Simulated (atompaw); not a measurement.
# Aluminium: generating and testing a PAW (atompaw) potential

Do these settings give a usable potential? It is generated, then checked for scattering, ghosts and hardness.

The numbers are computed with atompaw 4.2.0.5 (LDA (PW92), scalar-relativistic, spin-unpolarised reference atom).

### Step 1. Starting point

Typed settings, in words:

```
element                 : aluminium (Al, Z = 13)
type                    : PAW
frozen core             : [Ne]
valence charge          : 3
reference configuration : 3s1.75 3p1.25
partial waves           : 3s (bound): rc 1.55 bohr; 3s channel at 0.3 Ry: rc 1.55 bohr; 3p (bound): rc 2.05 bohr; 3p channel at 0.95 Ry: rc 2.05 bohr
local potential         : troulliermartins scheme with l = 2 at 0.5 Ry, radius 1.65 bohr
core correction         : smooth core density matched at 1.75 bohr
augmentation charge     : sinc compensation charge, radius 1.60 bohr; PAW radius 2.05 bohr; waves and projectors: custom rrkj gramschmidtortho
```

The nodes and maxima of the atom's own shells, from an earlier all-electron run, set the scale for the radii.

All-electron outer shells of the reference configuration (LDA (PW92), scalar-relativistic, ld1.x):

```json
{"shell": "2s", "level (eV)": "-107.97", "outermost node (bohr)": "0.17", "outermost maximum (bohr)": "0.50"}
{"shell": "2p", "level (eV)": "-70.18", "outermost node (bohr)": "–", "outermost maximum (bohr)": "0.43"}
{"shell": "3s", "level (eV)": "-8.05", "outermost node (bohr)": "0.80", "outermost maximum (bohr)": "2.06"}
{"shell": "3p", "level (eV)": "-2.95", "outermost node (bohr)": "0.82", "outermost maximum (bohr)": "2.61"}
```

### Step 2. Generation

Al.input

```
Al 13
LDA-PW scalarrelativistic loggrid 1500 logderivrange -3 5 201
3 3 0 0 0 0
3 0 1.75
3 1 1.25
0 0 0
c
c
v
c
v
1
2.05 1.60 1.65 1.75
y
0.3
n
y
0.95
n
custom rrkj gramschmidtortho sinc
2 0.5 troulliermartins
1.55
1.55
2.05
2.05
PWSCFOUT
UPFDX 0.0125d0 UPFXMIN -7.d0 UPFZMESH 13.d0
END
```

Run with:

```console
$ atompaw < Al.input > Al.log
```

Output in the file Al (summary file):

```text
 Completed calculations for Al (AE)

 Exchange-correlation type: LDA, Perdew-Wang correlation

 Radial integration grid is logarithmic 
 r0 =   6.0512684E-04 h =   7.8666489E-03   n =      1500 rmax =   8.0000000E+01

 Scalar relativistic calculation

 AEatom converged in  30 iterations
   nz     =  13.00
   delta  =       4.624121433576E-17

 All Electron Orbital energies:         
  n  l      occupancy      energy
  1  0      2.0000000E+00 -1.1059887E+02
  2  0      2.0000000E+00 -7.9358643E+00
  3  0      1.7500000E+00 -5.9185779E-01
  2  1      6.0000000E+00 -5.1584730E+00
  3  1      1.2500000E+00 -2.1683106E-01

 Total energy
   Total                    :     -483.43883008596174

 ---
 Completed calculations for Al (SC)

 Exchange-correlation type: LDA, Perdew-Wang correlation

 Radial integration grid is logarithmic 
 r0 =   6.0512684E-04 h =   7.8666489E-03   n =      1500 rmax =   8.0000000E+01

 Scalar relativistic calculation

 SCatom converged in   1 iterations
   nz     =  13.00
   delta  =       8.054683714857E-20

 Valence Electron Orbital energies:         
  n  l      occupancy      energy
   3  0      1.7500000E+00 -5.9185779E-01
   3  1      1.2500000E+00 -2.1683106E-01

 Total energy
   Total                    :     -483.43883008594725
   Valence                  :      -37.21474571497646

 PAW parameters: 
       lmax =            1
         rc =    2.0621498754188852     
        irc =         1035
   rc_shape =    1.6030888517864998     
    rc_vloc =    1.6543539811720838     
    rc_core =    1.7618529891106398     
   Vloc: Norm-conserving Troullier-Martins with l= 2;e=   5.0000E-01
   Projector type: RRKJ pseudization + Gram-Schmidt ortho.
   Sinc^2 compensation charge shape zeroed at   1.6031E+00

 Number of basis functions     4
 No.   n  nodes  l      Energy         Cp coeff         Occ
  1    3    2    0   -0.5918578E+00  0.1000000E+01  0.1750000E+01
  2  999    3    0    0.3000000E+00  0.4177490E-02  0.0000000E+00
  3    3    1    1   -0.2168311E+00  0.1000000E+01  0.1250000E+01
  4  999    2    1    0.9500000E+00  0.1312815E-01  0.0000000E+00

 Eigenvalues of overlap operator (in the basis of projectors):
    1        4.38094189E-01
    2        4.10062071E+00
    3        1.35846041E+01
    4        2.72122770E+01

 Orbital leakage outside PAW augmentation regions
   orb  is_core?  %out_of_sphere
   1 0    T           0.00
   2 0    T           0.05
   3 0    F          63.89
   2 1    T           0.15
   3 1    F          82.48

 Summary of PAW energies
   Total valence energy     :    -37.21474814914838
   Smooth energy            :      5.79788235510143
   One center               :    -43.01263050424981
   Smooth kinetic           :      1.43188964907420
   Vloc energy              :     -0.14956472362706
   Smooth exch-corr         :     -1.55606282873322
   One-center xc            :    -33.37034145719147
```

Wall time 1.8 s (1 thread of Intel Xeon Platinum 8488C, shared host).

Partial waves on a coarse radial grid (AE all-electron, PS pseudo):

| r (bohr) | 3p AE | 3p PS | 3s AE | 3s PS |
| --- | --- | --- | --- | --- |
| 0.079 | -0.0538 | 0.0018 | 0.1494 | -0.0028 |
| 0.158 | -0.1345 | 0.0070 | 0.0084 | -0.0043 |
| 0.237 | -0.1924 | 0.0157 | -0.1521 | -0.0030 |
| 0.315 | -0.2190 | 0.0275 | -0.2575 | 0.0022 |
| 0.394 | -0.2187 | 0.0424 | -0.3018 | 0.0124 |
| 0.473 | -0.1980 | 0.0602 | -0.2946 | 0.0282 |
| 0.552 | -0.1631 | 0.0803 | -0.2506 | 0.0501 |
| 0.631 | -0.1191 | 0.1027 | -0.1829 | 0.0783 |
| 0.710 | -0.0699 | 0.1268 | -0.1017 | 0.1125 |
| 0.788 | -0.0188 | 0.1520 | -0.0156 | 0.1516 |
| 0.867 | 0.0335 | 0.1785 | 0.0725 | 0.1960 |
| 0.946 | 0.0850 | 0.2058 | 0.1578 | 0.2440 |
| 1.025 | 0.1348 | 0.2334 | 0.2381 | 0.2944 |
| 1.104 | 0.1822 | 0.2612 | 0.3120 | 0.3459 |
| 1.183 | 0.2269 | 0.2886 | 0.3786 | 0.3970 |
| 1.262 | 0.2685 | 0.3156 | 0.4377 | 0.4463 |
| 1.340 | 0.3065 | 0.3415 | 0.4887 | 0.4919 |
| 1.419 | 0.3418 | 0.3669 | 0.5331 | 0.5339 |
| 1.498 | 0.3740 | 0.3912 | 0.5706 | 0.5707 |
| 1.577 | 0.4032 | 0.4143 | 0.6016 | 0.6016 |
| 1.656 | 0.4294 | 0.4360 | 0.6265 | 0.6265 |
| 1.735 | 0.4528 | 0.4562 | 0.6459 | 0.6459 |
| 1.813 | 0.4731 | 0.4746 | 0.6600 | 0.6600 |
| 1.892 | 0.4911 | 0.4916 | 0.6697 | 0.6697 |
| 1.971 | 0.5066 | 0.5067 | 0.6753 | 0.6753 |
| 2.050 | 0.5198 | 0.5198 | 0.6771 | 0.6771 |

### Step 3. Does it scatter like the atom?

Taken from the files of the generation run. The phase is arctan(r·u′/u) with u = r·R, unwrapped, with energies in Ry. A pole is an energy at which the radial function vanishes at the test radius. The pseudo phase is shifted by a multiple of π to meet the all-electron one at the reference energy. Levels narrower than the energy grid can be missing from the poles. The last column is the largest difference on the grid between −1 and +1 Ry.

| channel | radius (bohr) | reference (Ry) | poles AE | poles PS | window around the reference with phases within 0.05 rad (Ry) | largest difference near zero (rad) |
| --- | --- | --- | --- | --- | --- | --- |
| s | 2.06 | -0.59 | 2.55 | 2.55 | the whole range | 0.000 |
| p | 2.06 | -0.22 | 3.39 | 3.32 | below 4.9 | 0.000 |

Phases (rad) along the scan:

| E (Ry) | p AE | p PS | s AE | s PS |
| --- | --- | --- | --- | --- |
| -3.00 | 1.263 | 1.260 | 1.202 | 1.203 |
| -2.52 | 1.228 | 1.226 | 1.145 | 1.145 |
| -2.04 | 1.181 | 1.180 | 1.057 | 1.057 |
| -1.56 | 1.113 | 1.112 | 0.906 | 0.906 |
| -1.08 | 1.006 | 1.006 | 0.610 | 0.610 |
| -0.60 | 0.816 | 0.815 | 0.000 | 0.000 |
| -0.12 | 0.428 | 0.428 | -0.722 | -0.722 |
| 0.36 | -0.273 | -0.273 | -1.119 | -1.119 |
| 0.84 | -0.883 | -0.883 | -1.313 | -1.313 |
| 1.32 | -1.190 | -1.190 | -1.423 | -1.423 |
| 1.80 | -1.348 | -1.348 | -1.494 | -1.494 |
| 2.28 | -1.443 | -1.444 | -1.546 | -1.546 |
| 2.76 | -1.508 | -1.511 | -1.588 | -1.588 |
| 3.24 | -1.558 | -1.563 | -1.624 | -1.623 |
| 3.72 | -1.599 | -1.609 | -1.658 | -1.657 |
| 4.20 | -1.635 | -1.654 | -1.692 | -1.690 |
| 4.68 | -1.671 | -1.707 | -1.728 | -1.725 |

### Step 4. Cutoff and ghost test in a Bessel basis

This step uses the generator's waves and projectors in a separate script. Basis: spherical Bessel functions vanishing at 20 bohr, q² up to the cutoff; potential fixed at the reference.

All-electron valence levels (Ry): 3s -0.5919, 3p -0.2168. The lowest levels of each channel (Ry) by cutoff; the last column sums, over occupied levels, occupation times the distance from the level at 400 Ry. A positive value at high cutoff is not a bound level.

| cutoff (Ry) | s #1 | s #2 | p #1 | d #1 | f #1 | Σ f·Δε (mRy) |
| --- | --- | --- | --- | --- | --- | --- |
| 8 | -1.4716 | -0.4690 | -0.2167 | 0.0450 | 0.1036 | 215.1 |
| 10 | -2.5594 | -0.5632 | -0.2168 | 0.0449 | 0.1036 | 50.2 |
| 12 | -3.5693 | -0.5847 | -0.2168 | 0.0448 | 0.1036 | 12.6 |
| 15 | -4.3054 | -0.5902 | -0.2168 | 0.0448 | 0.1036 | 2.9 |
| 18 | -4.9518 | -0.5916 | -0.2168 | 0.0447 | 0.1036 | 0.4 |
| 21 | -5.1778 | -0.5917 | -0.2168 | 0.0447 | 0.1036 | 0.4 |
| 25 | -5.3056 | -0.5917 | -0.2168 | 0.0447 | 0.1036 | 0.3 |
| 400 | -5.4245 | -0.5919 | -0.2168 | 0.0447 | 0.1036 | 0.0 |

The sum stays within 10 mRy from 15 Ry and within 1 mRy from 18 Ry. The sum leaves out empty levels, which can need more. Ghost test: ghost state, bound below the all-electron valence or empty levels of the same l: s at -73.8 eV.

### Step 5. Results

```
                                                quantity             value
               cutoffs for 10 and 1 mRy, occupied levels   15 Ry and 18 Ry
                                            bound ghosts    s at -73.80 eV
largest phase difference near zero energy, channels read         0.000 rad
         lowest eigenvalue of the overlap (Bessel basis)         0.665 (s)
        share of valence orbitals outside the PAW sphere  3s 64 %, 3p 82 %
                                                UPF file           written
```

A bound ghost (s) makes it unfit for use: electrons can fall into a state that the atom doesn't have. It counts as soft on the atom at that tolerance, with 15 Ry needed at the looser tolerance. The slowest occupied level is 3s: taken alone it needs 18 Ry to come within 1 mRy, against 6 Ry or less for 3p. Near zero energy the phases of the channels with partial waves agree within 0.001 rad. These are tests on the free atom; a crystal test is still owed.
